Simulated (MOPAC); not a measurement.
**C2H6Hg (dimethylmercury): AM1**

Aim: the vertical ionisation energy of C2H6Hg (dimethylmercury) at AM1, from 2 runs. 

Program for the calculation: MOPAC 23.2.5.

8 further runs of the same task are left out: 8 set aside as unsound or not needed.

### Step 1. The system as given

C2H6Hg has 9 atoms, charge 0, and is taken as a singlet. As SMILES, `[CH3][Hg][CH3]`. The shape was relaxed beforehand at AM1.

Bond lengths: C1–Hg2 2.052 Å, Hg2–C3 2.052 Å, C1–H4 1.108 Å, C1–H5 1.109 Å, C1–H6 1.109 Å, C3–H7 1.108 Å, C3–H8 1.109 Å, C3–H9 1.109 Å. Some angles: C1–Hg2–C3 179.9°, Hg2–C1–H4 108.7°, Hg2–C1–H5 108.6°, Hg2–C1–H6 108.7°, Hg2–C3–H7 108.7°, Hg2–C3–H8 108.6°, Hg2–C3–H9 108.7°, H4–C1–H5 110.3°, H4–C1–H6 110.3°, H5–C1–H6 110.3°.

### Step 2. Vibrational wavenumbers at AM1

job.mop

```
AM1 THERMO SINGLET FORCE AUX(PRECISION=6) THREADS=1
dimethylmercury

C -1.022113 1 1.390367 1 -1.113200 1
Hg 0.000294 1 0.003134 1 0.001228 1
C 1.026490 1 -1.382580 1 1.114040 1
H -1.933921 1 0.913204 1 -1.525134 1
H -0.365441 1 1.737543 1 -1.936106 1
H -1.296959 1 2.240298 1 -0.456729 1
H 0.542736 1 -2.371466 1 0.984262 1
H 2.074882 1 -1.418037 1 0.755532 1
H 0.995149 1 -1.076562 1 2.179037 1
```

The run is started by

```
$ mopac job.mop
```

job.out:

```text
MOPAC v23.2.5
AM1 CALCULATION RESULTS
[...]
           Empirical Formula: C2 H6 Hg  =     9 atoms
      MOLECULAR POINT GROUP   :   D3
[...]
 DIPOLE           X         Y         Z       TOTAL
 POINT-CHG.     0.000    -0.004     0.000     0.004
 HYBRID        -0.000    -0.000    -0.000     0.000
 SUM            0.000    -0.004    -0.000     0.004
          GRADIENT NORM =   0.06628
[...]
          ZERO POINT ENERGY      43.328 KCAL/MOL
[...]
 FREQUENCY            44.72         Hg2 -- H 5          +8.3% (959.3%)      0.0%
[...]
 FREQUENCY            85.22         Hg2 -- C 3         +10.4% (641.2%)      0.0%
[...]
 FREQUENCY          3098.63         C 1 -- H 5         +17.4% ( 57.8%)     99.1%
[...]
 FREQUENCY          3098.69         C 3 -- H 9         +17.9% ( 58.7%)     99.3%
[...]
 FREQUENCY          3172.45         C 3 -- H 8          +8.7% ( 39.7%)     97.8%
[...]
 FREQUENCY          3172.76         C 1 -- H 4          +8.7% ( 39.7%)     97.9%
[...]
   TEMP. (K)   PARTITION FUNCTION   H.O.F.    ENTHALPY  HEAT CAPACITY ENTROPY
                                   KCAL/MOL   CAL/MOLE    CAL/K/MOL  CAL/K/MOL
 298.00  VIB.     0.7107D+02                  2239.3599    13.5142    15.9874
         ROT.     0.4585D+04                   888.2803     2.9808    19.7340
         INT.     0.3259D+06                  3127.6402    16.4950    35.7215
         TRA.     0.3387D+28                  1480.4672     4.9680    42.2071
         TOT.                       27.367    4608.1073    21.4630    77.9285
 200.00  VIB.     0.1950D+02                  1100.4530     9.6153    11.4047
         ROT.     0.2521D+04                   596.1613     2.9808    18.5454
[...]
           FORCE CONSTANT IN CARTESIAN COORDINATES (Millidynes/A)
    ATOM   CHEMICAL       X               Y               Z
   NUMBER   SYMBOL  FORCE CONSTANT  FORCE CONSTANT  FORCE CONSTANT
      1       C        4.720002        7.353131        7.353134
      2      Hg        4.542570        0.516087        0.516082
      3       C        4.720002        7.353131        7.353134
      4       H        0.893328        3.160770        2.445348
      5       H        0.898672        4.453681        1.147093
      6       H        0.895165        0.791132        4.813148
      7       H        0.897839        2.610734        2.990873
      8       H        0.892664        4.751053        0.855729
      9       H        0.896662        1.043796        4.558988
[...]
 * JOB ENDED NORMALLY *
[...]
```

Wall time 0.08 s (1 thread of Arm Neoverse N1, shared host).

### Step 3. The doublet cation: the energy at AM1

c2h6hg.mop

```
DOUBLET CHARGE=1 DISP 1SCF UHF AM1 THREADS=1 AUX(PRECISION=6)


C     -1.022113 +1     1.390367 +1    -1.113200 +1
Hg     0.000294 +1     0.003134 +1     0.001228 +1
C      1.026490 +1    -1.382580 +1     1.114040 +1
H     -1.933921 +1     0.913204 +1    -1.525134 +1
H     -0.365441 +1     1.737543 +1    -1.936106 +1
H     -1.296959 +1     2.240298 +1    -0.456729 +1
H      0.542736 +1    -2.371466 +1     0.984262 +1
H      2.074882 +1    -1.418037 +1     0.755532 +1
H      0.995149 +1    -1.076562 +1     2.179037 +1
```

The run is started by

```
$ mopac c2h6hg.mop
```

c2h6hg.out:

```text
MOPAC v23.2.5
AM1 CALCULATION RESULTS
[...]
           Empirical Formula: C2 H6 Hg  =     9 atoms
      MOLECULAR POINT GROUP   :   D3
[...]
     SCF FIELD WAS ACHIEVED
[...]
                              SUM =        225.87072 KCAL/MOL = FINAL HEAT OF FORMATION
          TOTAL ENERGY            =       -358.31277 EV
          ELECTRONIC ENERGY       =       -952.64492 EV
          CORE-CORE REPULSION     =        594.33215 EV
          COSMO AREA              =        105.48 SQUARE ANGSTROMS
          COSMO VOLUME            =         82.41 CUBIC ANGSTROMS
          IONIZATION POTENTIAL    =         16.506336 EV
          ALPHA SOMO LUMO (EV)    =        -16.816 -5.651
          BETA  SOMO LUMO (EV)    =        -16.506 -7.871
          NO. OF ALPHA ELECTRONS  =          8
          NO. OF BETA  ELECTRONS  =          7
          MOLECULAR WEIGHT        =        230.6594         POINT GROUP:  D3
[...]
                             CARTESIAN COORDINATES
   1    C       -1.022113000     1.390367000    -1.113200000
   2   Hg        0.000294000     0.003134000     0.001228000
   3    C        1.026490000    -1.382580000     1.114040000
   4    H       -1.933921000     0.913204000    -1.525134000
   5    H       -0.365441000     1.737543000    -1.936106000
   6    H       -1.296959000     2.240298000    -0.456729000
   7    H        0.542736000    -2.371466000     0.984262000
   8    H        2.074882000    -1.418037000     0.755532000
   9    H        0.995149000    -1.076562000     2.179037000
           Empirical Formula: C2 H6 Hg  =     9 atoms
      MOLECULAR POINT GROUP   :   D3
[...]
              NET ATOMIC CHARGES AND DIPOLE CONTRIBUTIONS
  ATOM NO.   TYPE          CHARGE      No. of ELECS.   s-Pop       p-Pop
    1          C          -0.228481        4.2285     1.27499     2.95350
    2         Hg           0.536198        1.4638     1.15090     0.31291
    3          C          -0.228473        4.2285     1.27498     2.95349
    4          H           0.153454        0.8465     0.84655
    5          H           0.153449        0.8466     0.84655
    6          H           0.153460        0.8465     0.84654
    7          H           0.153486        0.8465     0.84651
    8          H           0.153429        0.8466     0.84657
    9          H           0.153479        0.8465     0.84652
 DIPOLE           X         Y         Z       TOTAL
 POINT-CHG.     0.005     0.002    -0.002     0.006
 HYBRID        -0.001    -0.001     0.001     0.001
 SUM            0.004     0.001    -0.001     0.005
[...]
                    (S**2)  =    1.067512
[...]
 * JOB ENDED NORMALLY *
[...]
```

Wall time 0.04 s (1 thread of Arm Neoverse N1, shared host).

### Step 4. Outcome

At AM1:

```
                                          quantity           value
                     run 2, AM1: heat of formation   27.4 kcal/mol
            run 2, AM1: lowest harmonic wavenumber         45 cm⁻¹
           run 2, AM1: highest harmonic wavenumber       3173 cm⁻¹
                     run 2, AM1: zero-point energy    181.3 kJ/mol
                      doublet cation: total energy    -13.16775 Eh
        doublet cation: HOMO energy (over α and β)       -16.51 eV
        doublet cation: LUMO energy (over α and β)        -7.87 eV
                 doublet cation: heat of formation  225.9 kcal/mol
                              doublet cation: ⟨S²⟩           1.068
vertical ionisation energy (to the doublet cation)        8.608 eV
```

**Reading.** Removing an electron at fixed nuclei costs 8.61 eV (831 kJ/mol). All 21 modes (run 2, AM1) are real, so the shape is a minimum at this level. ⟨S²⟩ (doublet cation) is 1.07 where a pure doublet has 0.75: the reference is spin-contaminated.
